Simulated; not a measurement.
**LaTaTl3: what a guessed cell relaxes into**

Where does this trial cell of LaTaTl3 go when cell and atoms are let free?

Method: DFT PBE, scalar-relativistic, plane waves, PAW.

## (1) The starting structure

Symmetry: Pm-3m, No. 221, cubic system. Conventional cell: a = 5.226 Å, b = 5.226 Å, c = 5.226 Å, α = 90.00°, β = 90.00°, γ = 90.00°. La (site symmetry m-3m) is surrounded by 6 Tl at 2.61 Å. Ta (site symmetry m-3m) is surrounded by 12 Tl at 3.70 Å. Tl (site symmetry 4/mmm) has 2 La at 2.61 Å as nearest neighbours.

Coordinates:

```xyz
5
Lattice="5.2261 0.0000 0.0000 0.0000 5.2261 0.0000 0.0000 0.0000 5.2261" Properties=species:S:1:pos:R:3 pbc="T T T"
La    2.6130    2.6130    2.6130
Ta    0.0000    0.0000    0.0000
Tl    0.0000    2.6130    2.6130
Tl    2.6130    0.0000    2.6130
Tl    2.6130    2.6130    0.0000
```

Recipe of the guess: random cell by space group and Wyckoff sites (Pm-3m, No. 221). Lengths come from tabulated atomic sizes and are only a guess.

## (2) Probe: one point on a coarse mesh

input.yaml

```yaml
crystal:
  lattice:
    - [5.22607162, 0.0, 0.0]
    - [0.0, 5.22607162, 0.0]
    - [0.0, 0.0, 5.22607162]
  atoms:
    - { symbol: La, position: [0.5, 0.5, 0.5] }
    - { symbol: Ta, position: [0.0, 0.0, 0.0] }
    - { symbol: Tl, position: [0.0, 0.5, 0.5] }
    - { symbol: Tl, position: [0.5, 0.0, 0.5] }
    - { symbol: Tl, position: [0.5, 0.5, 0.0] }
basis:
  ecutwfc: 420
kpoints:
  mp_grid: { grid: [4, 4, 4] }
hamiltonian:
  xc: pbe
scf:
  occupations: { method: gaussian, width: 0.1 }
  lower_state_search: "off"
output:
  forces: true
  stress: true
  eigenvalues: true
```

Launch:

```bash
$ dft run input.yaml --threads 1 --pin off --max-ram 2560MiB --backend cpu --events-out ev --progress --plain --runs-dir out
```

The log of the run (excerpt; [...] marks lines left out):

```text
Warning: RAYON_NUM_THREADS=1 ignored (pool sized by the plan → 1); use --threads N
[...]
Pseudopotentials: kind: paw
Pseudopotential: La, paw, valence charge 11, recommended cutoff 420 eV (normal), La.paw
Pseudopotential: Ta, paw, valence charge 13, recommended cutoff 420 eV (normal), Ta.paw
Pseudopotential: Tl, paw, valence charge 13, recommended cutoff 420 eV (normal), Tl.paw
Functional definition: PBE
[...]
Crystal: 5 atoms, lattice volume = 142.734 Å³
Basis set: ecut = 420 eV, 2801 PW (Γ), exchange–correlation on 72×72×72 points (8 copies of the dense FFT grid, shifted against one another)
Bands: 38, of which v1, the nominal top of the filled ones, is band 32 counted from 1 (31 counted from 0)
[...]
SCF converged after 8 iterations
Free energy (F): -50503.440583 eV
[...]
E sigma→0 (E₀):  -50503.424019 eV
Entropy (-TS):   -0.033128 eV (-6.626 meV/atom)
Fermi energy:    11.194989 eV
[...]
--- Forces (eV/Å), atoms counted from 1 ---
  atom   1  La     0.00000000     0.00000000     0.00000000
  atom   2  Ta    -0.00000000     0.00000000     0.00000000
  atom   3  Tl     0.00000000    -0.00000000    -0.00000000
  atom   4  Tl     0.00000000    -0.00000000     0.00000000
  atom   5  Tl     0.00000000    -0.00000000     0.00000000
[...]
--- Stress (GPa, compression-positive) ---
       18.651888      -0.000000       0.000000
       -0.000000      18.651888       0.000000
        0.000000       0.000000      18.651888
  P = ⅓ Tr σ = 18.6519 GPa (186.519 kbar)
--- Band table (eV; the first three rows and the last of 10) ---
[...]
```

It took 3.5 s on 1 thread of Arm Neoverse V2, shared host; peak memory 0.4 GiB.

Read-out: pressure 18.7 GPa, largest force 0.00 eV/Å, gap on this mesh none (metal). A cheap, loose relaxation comes first.

(Continued in part 2 of 3.)
